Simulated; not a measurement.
# Nudged elastic band run: Zn$_{8}$O$_{9}$

input.yaml

```yaml
crystal:
  lattice:
    - [6.39, 0.0, 0.0]
    - [-3.195, 5.533902, 0.0]
    - [0.0, 0.0, 17.49701]
  atoms:
    - { symbol: Zn, position: [0.1666667, 0.3333333, 0.0571526] }
    - { symbol: Zn, position: [0.34984545, 0.17100611, 0.21814022] }
    - { symbol: O, position: [0.17507551, 0.33847276, 0.17633175] }
    - { symbol: O, position: [0.46668807, 0.38647805, 0.31361644], spin: -0.3 }
    - { symbol: Zn, position: [0.1666667, 0.8333333, 0.0571526] }
    - { symbol: Zn, position: [0.33392961, 0.67497141, 0.20516133] }
    - { symbol: O, position: [0.15801357, 0.84272171, 0.17238175] }
    - { symbol: O, position: [0.4157904, 0.91614482, 0.29122462], spin: 0.07 }
    - { symbol: Zn, position: [0.6666667, 0.3333333, 0.0571526] }
    - { symbol: Zn, position: [0.83618134, 0.1583523, 0.20685759] }
    - { symbol: O, position: [0.67112135, 0.32341102, 0.16786751] }
    - { symbol: O, position: [0.81559336, 0.11683331, 0.31919432], spin: 0.19 }
    - { symbol: Zn, position: [0.6666667, 0.8333333, 0.0571526] }
    - { symbol: Zn, position: [0.8280744, 0.65466969, 0.20641891] }
    - { symbol: O, position: [0.66753656, 0.82564154, 0.16774591] }
    - { symbol: O, position: [0.68829343, 0.57220074, 0.31167353], spin: -0.3 }
    - { symbol: O, position: [0.59149504, 0.97614246, 0.34599836], spin: 0.24 }
magnetization:
  spin_polarized: true
basis:
  ecutwfc: 420.0
kpoints:
  mp_grid: { grid: [3, 3, 1] }
hamiltonian:
  xc: pbesol
  pseudopotentials: { kind: paw, paw: { folder: soft_1 } }
scf:
  occupations: { method: fermi_dirac, width: 0.05 }
  lower_state_search: "off"
neb:
  images: 7
  f_tol: 0.05
  initial_path: linear
  max_iterations: 14
  spring: 10.0
  constraints: [{ sites: [0, 4, 8, 12] }]
  final_atoms:
    - { symbol: Zn, position: [0.1666667, 0.3333333, 0.0571526] }
    - { symbol: Zn, position: [0.33392962, 0.17497144, 0.20516133] }
    - { symbol: O, position: [0.15801358, 0.34272174, 0.17238175] }
    - { symbol: O, position: [0.41579041, 0.41614485, 0.29122462] }
    - { symbol: Zn, position: [0.1666667, 0.8333333, 0.0571526] }
    - { symbol: Zn, position: [0.34984546, 0.67100614, 0.21814022] }
    - { symbol: O, position: [0.17507552, 0.83847279, 0.17633175] }
    - { symbol: O, position: [0.46668808, 0.88647808, 0.31361644] }
    - { symbol: Zn, position: [0.6666667, 0.3333333, 0.0571526] }
    - { symbol: Zn, position: [0.82807441, 0.15466972, 0.20641891] }
    - { symbol: O, position: [0.66753657, 0.32564157, 0.16774591] }
    - { symbol: O, position: [0.68829344, 0.07220077, 0.31167353] }
    - { symbol: Zn, position: [0.6666667, 0.8333333, 0.0571526] }
    - { symbol: Zn, position: [0.83618135, 0.65835233, 0.20685759] }
    - { symbol: O, position: [0.67112136, 0.82341105, 0.16786751] }
    - { symbol: O, position: [0.81559337, 0.61683334, 0.31919432] }
    - { symbol: O, position: [0.59149505, 1.47614249, 0.34599836] }
  order_check: false
```

Command:

```bash
$ dft run input.yaml --threads 4 --pin off --max-ram 10240MiB --backend cpu --events-out ev --progress --plain --runs-dir out
```

Output, in part (warnings, iteration lines):

```
NEB end point (image 0): max|allowed force component| = 2.294e-2 eV/Å (the criterion of neb.relax_end_points is 1.000e-2)
NEB end point (image 8): max|allowed force component| = 2.296e-2 eV/Å (the criterion of neb.relax_end_points is 1.000e-2)
NEB iter   1: max|band force component| = 3.719e0 eV/Å  barrier→ = 5.4707 eV  barrier← = 5.4707 eV  Δτ_max = 0.2000 Å  (188 SCF iters)
NEB iter   2: max|band force component| = 3.762e0 eV/Å  barrier→ = 4.0315 eV  barrier← = 4.0315 eV  Δτ_max = 0.1041 Å  (127 SCF iters)
NEB iter   3: max|band force component| = 1.696e0 eV/Å  barrier→ = 3.4325 eV  barrier← = 3.4325 eV  Δτ_max = 0.2000 Å  (114 SCF iters)
NEB iter   4: max|band force component| = 4.788e0 eV/Å  barrier→ = 3.3776 eV  barrier← = 3.3776 eV  Δτ_max = 0.1027 Å  (127 SCF iters)
NEB iter   5: max|band force component| = 1.959e0 eV/Å  barrier→ = 2.7895 eV  barrier← = 2.7895 eV  Δτ_max = 0.2000 Å  (122 SCF iters)
NEB iter   6: max|band force component| = 1.947e0 eV/Å  barrier→ = 2.6292 eV  barrier← = 2.6292 eV  Δτ_max = 0.1046 Å  (151 SCF iters)
Error: did not converge after 100 iterations: dr2 = 2.94e-4 (threshold 1.00e-7), under the density mixer `msr1`, which `scf.mixing.algorithm: auto` chose by the deck's other keys (type `scf.mixing.algorithm: msr1` to keep it); raise `scf.max_iter`, which need not help a stalled SCF, or adjust the …
```

It did not converge within its limit. The band didn't meet its force threshold, so its energies are provisional: the largest band force was still 1.95 eV/Å, and over the last iterations the top moved between 2.63 and 3.38 eV. Limits of this set-up: coarse k mesh, thin slab, slab without dipole correction, PAW files made for another functional, a typed lattice constant that wasn't relaxed here.

Final band (atoms are numbered from 1 in the order of the input):

| image | path coordinate (Å) | energy (eV) | O4–O16 (Å) | O8–O17 (Å) | O12–O17 (Å) |
| --- | --- | --- | --- | --- | --- |
| 0 | 0.00 | 0.00 | 1.32 | 1.38 | 1.34 |
| 1 | 0.77 | 0.06 | 1.32 | 1.39 | 1.34 |
| 2 | 1.54 | 0.48 | 1.35 | 1.37 | 1.34 |
| 3 | 2.31 | 2.63 | 1.36 | 1.73 | 1.37 |
| 4 | 3.16 | 2.03 | 1.33 | 2.35 | 1.51 |
| 5 | 4.09 | 1.62 | 1.49 | 2.35 | 2.05 |
| 6 | 4.93 | 1.47 | 2.08 | 2.64 | 2.52 |
| 7 | 5.75 | 0.07 | 2.25 | 3.16 | 2.67 |
| 8 | 6.55 | 0.00 | 2.27 | 3.15 | 3.00 |

The run took 33 min on 4 threads of Arm Neoverse V2, on a shared host, peak memory 5.3 GiB.
